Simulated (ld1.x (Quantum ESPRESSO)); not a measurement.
# An ultrasoft potential for Nd, from input to tests

Do these settings give a usable potential? It is generated, then checked for transferability, scattering, ghosts and hardness.

Program: ld1.x (Quantum ESPRESSO) 7.5. Reference atom: PBE, scalar-relativistic, spherical and spin-unpolarised. All values are calculated.

## Step 1: Starting point

Typed settings, in words:

```
element                 : neodymium (Nd, Z = 60)
type                    : ultrasoft
frozen core             : [Kr] 4d10
valence charge          : 14
reference configuration : 4f4 5s2 5p6 5d0 6s2 6p0
partial waves           : 5s (bound): rcut 1.90, rcutus 2.00 bohr; 6s (bound): rcut 1.90, rcutus 2.00 bohr; 5p (bound): rcut 2.25, rcutus 2.55 bohr; 6p (bound, empty): rcut 2.25, rcutus 2.55 bohr; 5d (bound, empty): rcut 2.85, rcutus 3.55 bohr; 5d channel at 0.5 Ry: rcut 2.85, rcutus 3.55 bohr; 4f (bound): rcut 0.95, rcutus 1.05 bohr; 4f channel at 1 Ry: rcut 0.95, rcutus 1.05 bohr
local potential         : all-electron potential smoothed inside 1.45 bohr (lloc = -2)
core correction         : not asked for
augmentation charge     : PSQ, inside the norm-conserving radii
```

An earlier all-electron run gives the scale for the radii.

All-electron outer shells of the reference configuration (PBE, scalar-relativistic, ld1.x):

| shell | level (eV) | outermost node (bohr) | outermost maximum (bohr) |
| --- | --- | --- | --- |
| 4p | -225.97 | 0.32 | 0.59 |
| 4d | -116.67 | 0.29 | 0.62 |
| 5s | -40.46 | 0.72 | 1.32 |
| 5p | -22.09 | 0.77 | 1.50 |
| 6s | -3.50 | 1.77 | 3.78 |
| 5d | -1.92 | 0.88 | 2.24 |
| 4f | -1.75 | – | 0.67 |
| 6p | -1.23 | 2.14 | 5.04 |

## Step 2: Generation

Nd.in reads:

```
 &input
   title='Nd', zed=60., rel=1, dft='PBE', iswitch=3,
   config='[Xe] 4f4 5d0 6s2 6p0',
   nld=4, rlderiv=3.85, eminld=-5.0, emaxld=5.0, deld=0.02
 /
 &inputp
   pseudotype=3, tm=.true., lloc=-2, rcloc=1.45,
   nlcc=.false.,
   which_augfun='PSQ', rmatch_augfun_nc=.true.,
   file_pseudopw='Nd.UPF', file_wfcaegen='ae.wfc', file_wfcncgen='nc.wfc', file_beta='beta', file_chi='chi', file_wfcusgen='us.wfc'
 /
8
5S  1  0   2.00   0.00  1.90  2.00  0.0
6S  2  0   2.00   0.00  1.90  2.00  0.0
5P  2  1   6.00   0.00  2.25  2.55  0.0
6P  3  1   0.00   0.00  2.25  2.55  0.0
5D  3  2   0.00   0.00  2.85  3.55  0.0
5D  3  2   0.00   0.50  2.85  3.55  0.0
4F  4  3   4.00   0.00  0.95  1.05  0.0
4F  4  3   0.00   1.00  0.95  1.05  0.0
 &test
   configts(1)='4f4 5s2 5p6 5d0 6s2 6p0'
 /
```

Command:

```bash
$ ld1.x < Nd.in > Nd.out
```

Output in Nd.out (without the banner and most projector matrices):

```text
     Program LD1 v.7.5
     --------------------------- All-electron run ----------------------------

     Nd
     scalar relativistic calculation

     atomic number is 60.00
     dft =PBE   lsd =0 sic =0 latt =0  beta=0.20 tr2=1.0E-14
     Exchange-correlation= PBE
                           (   1   4   3   4   0   0   0)
     mesh =1257 r(mesh) = 100.04854 a.u. xmin = -7.00 dx = 0.01250
     1 Ry =  13.60569312 eV, c = 137.03599908

     n l     nl                  e(Ry)          e(Ha)          e(eV)
     1 0     1S 1( 2.00)     -3190.1189     -1595.0594    -43403.7785
     2 0     2S 1( 2.00)      -515.9784      -257.9892     -7020.2431
     2 1     2P 1( 6.00)      -461.2298      -230.6149     -6275.3515
     3 0     3S 1( 2.00)      -111.9436       -55.9718     -1523.0700
     3 1     3P 1( 6.00)       -94.6801       -47.3401     -1288.1884
     4 0     4S 1( 2.00)       -22.2614       -11.1307      -302.8824
     4 1     4P 1( 6.00)       -16.6084        -8.3042      -225.9694
     3 2     3D 1(10.00)       -70.7413       -35.3706      -962.4844
     5 0     5S 1( 2.00)        -2.9740        -1.4870       -40.4628
     5 1     5P 1( 6.00)        -1.6235        -0.8117       -22.0885
     4 2     4D 1(10.00)        -8.5754        -4.2877      -116.6739
     4 3     4F 1( 4.00)        -0.1287        -0.0644        -1.7511
     5 2     5D 1( 0.00)        -0.1409        -0.0705        -1.9173
     6 0     6S 1( 2.00)        -0.2574        -0.1287        -3.5017
     6 1     6P 1( 0.00)        -0.0905        -0.0453        -1.2318

     final scf error:  2.0E-15 reached in  33 iterations

     Etot =  -19247.976099 Ry,   -9623.988049 Ha, -261882.056035 eV

     Ekin =   20487.125564 Ry,   10243.562782 Ha,  278741.543393 eV
     Encl =  -46749.361189 Ry,  -23374.680594 Ha, -636057.462031 eV
     Eh   =    7458.516287 Ry,    3729.258143 Ha,  101478.283748 eV
     Exc  =    -444.256760 Ry,    -222.128380 Ha,   -6044.421145 eV

     normalization and overlap integrals

     s(1S/1S) =  1.000000  <r> =   0.0236  <r2> =    0.0008  r(max) =   0.0151
     s(2S/2S) =  1.000000  <r> =   0.1010  <r2> =    0.0120  r(max) =   0.0857
     s(2P/2P) =  1.000000  <r> =   0.0888  <r2> =    0.0096  r(max) =   0.0693
     s(3S/3S) =  1.000000  <r> =   0.2663  <r2> =    0.0810  r(max) =   0.2449
     s(3P/3P) =  1.000000  <r> =   0.2645  <r2> =    0.0811  r(max) =   0.2389
     s(4S/4S) =  1.000000  <r> =   0.6073  <r2> =    0.4161  r(max) =   0.5659
     s(4P/4P) =  1.000000  <r> =   0.6431  <r2> =    0.4703  r(max) =   0.5875
     s(3D/3D) =  1.000000  <r> =   0.2417  <r2> =    0.0688  r(max) =   0.1956
     s(5S/5S) =  1.000000  <r> =   1.4729  <r2> =    2.4409  r(max) =   1.3240
     s(5P/5P) =  1.000000  <r> =   1.7289  <r2> =    3.3995  r(max) =   1.5003
     s(4D/4D) =  1.000000  <r> =   0.7070  <r2> =    0.5802  r(max) =   0.6176
     s(4F/4F) =  1.000001  <r> =   1.1296  <r2> =    1.8440  r(max) =   0.6657
     s(5D/5D) =  1.000000  <r> =   3.3226  <r2> =   13.7749  r(max) =   2.2382
     s(6S/6S) =  1.000000  <r> =   4.4360  <r2> =   22.3352  r(max) =   3.7835
     s(6P/6P) =  1.000000  <r> =   6.1391  <r2> =   43.2793  r(max) =   5.0438

     ------------------------ End of All-electron run ------------------------

     --------------------- Generating US pseudopotential ---------------------

      Generating local potential from pseudized AE potential:
      Matching radius rcloc =   1.4500
      Enforcing V''(0)=0 (lloc=-2)

      Local pseudo, rcloc= 1.463 Estimated cut-off energy=    14.59 Ry
      Wfc-us  5S rcutus= 1.975  Estimated cut-off energy=    13.44 Ry
      Wfc-us  6S rcutus= 1.975  Estimated cut-off energy=    24.51 Ry
      Wfc-us  5P rcutus= 2.536  Estimated cut-off energy=    13.11 Ry
      Wfc-us  6P rcutus= 2.536  Estimated cut-off energy=    23.54 Ry
      Wfc-us  5D rcutus= 3.510  Estimated cut-off energy=     9.28 Ry
      Wfc-us  5D rcutus= 3.510  Estimated cut-off energy=    15.56 Ry
      Wfc-us  4F rcutus= 1.057  Estimated cut-off energy=   139.25 Ry
      Wfc-us  4F rcutus= 1.057  Estimated cut-off energy=   145.00 Ry

     Q pseudized with Bessel functions
     Expected ecutrho=     744.0027 due to l1=  3   l2=  3

     ------------------- End of pseudopotential generation -------------------

     [... the all-electron block is printed once more ...]


     Computing logarithmic derivative in   3.85521
     Computing logarithmic derivative in   3.85521
     Computing the partial wave expansion
     R is outside the sphere for l=    0 j= 0.00
     R is outside the sphere for l=    0 j= 0.00
     R is outside the sphere for l=    1 j= 0.00
     R is outside the sphere for l=    1 j= 0.00
     R is outside the sphere for l=    2 j= 0.00
     R is outside the sphere for l=    2 j= 0.00
     R is outside the sphere for l=    3 j= 0.00
     R is outside the sphere for l=    3 j= 0.00

     ---------------------- Testing the pseudopotential ----------------------

     Nd
     scalar relativistic calculation

     atomic number is 60.00   valence charge is 14.00
     dft =PBE   lsd =0 sic =0 latt =0  beta=0.20 tr2=1.0E-14
     mesh =1257 r(mesh) = 100.04854 xmin = -7.00 dx = 0.01250

     n l     nl             e AE (Ry)        e PS (Ry)    De AE-PS (Ry)
     4 3     4F   1( 4.00)       -0.12871       -0.12866       -0.00005
     1 0     5S   1( 2.00)       -2.97396       -2.97394       -0.00003
     2 1     5P   1( 6.00)       -1.62347       -1.62345       -0.00002
     3 2     5D   1( 0.00)       -0.14092       -0.14091       -0.00001
     2 0     6S   1( 2.00)       -0.25737       -0.25736       -0.00001
     3 1     6P   1( 0.00)       -0.09054       -0.09053       -0.00000

     eps = 8.8E-15  iter = 12

     Etot =  -19247.976099 Ry,   -9623.988049 Ha, -261882.056035 eV
     Etotps =  -113.992259 Ry,     -56.996129 Ha,   -1550.943690 eV

     Ekin =      67.623414 Ry,      33.811707 Ha,     920.063423 eV
     Encl =    -262.737169 Ry,    -131.368585 Ha,   -3574.721295 eV
     Ehrt =     101.416780 Ry,      50.708390 Ha,    1379.845589 eV
     Ecxc =     -13.746109 Ry,      -6.873054 Ha,    -187.025335 eV
     Epseu=      -6.549176 Ry,      -3.274588 Ha,     -89.106073 eV

     ---------------------- End of pseudopotential test ----------------------
```

Wall time 2.8 s (1 thread of Neoverse-V1, shared host). (Generation and the later configuration tests together.)

Partial waves on a coarse radial grid (AE all-electron, PS pseudo):

```tsv
r (bohr)	5d AE	5d PS
0.178	0.1423	0.0008
0.355	-0.1127	0.0065
0.533	-0.2357	0.0210
0.710	-0.1544	0.0472
0.888	0.0068	0.0864
1.065	0.1693	0.1372
1.243	0.3061	0.1979
1.420	0.4091	0.2637
1.598	0.4817	0.3307
1.775	0.5281	0.3932
1.953	0.5547	0.4475
2.130	0.5662	0.4898
2.308	0.5669	0.5187
2.485	0.5601	0.5337
2.662	0.5483	0.5365
2.840	0.5331	0.5294
3.018	0.5159	0.5154
3.195	0.4977	0.4979
3.373	0.4790	0.4790
3.550	0.4601	0.4601
3.728	0.4412	0.4412
3.905	0.4224	0.4224
4.083	0.4036	0.4036
4.260	0.3852	0.3852
4.438	0.3668	0.3668
4.615	0.3489	0.3489
```

[end of part 1 of 2]
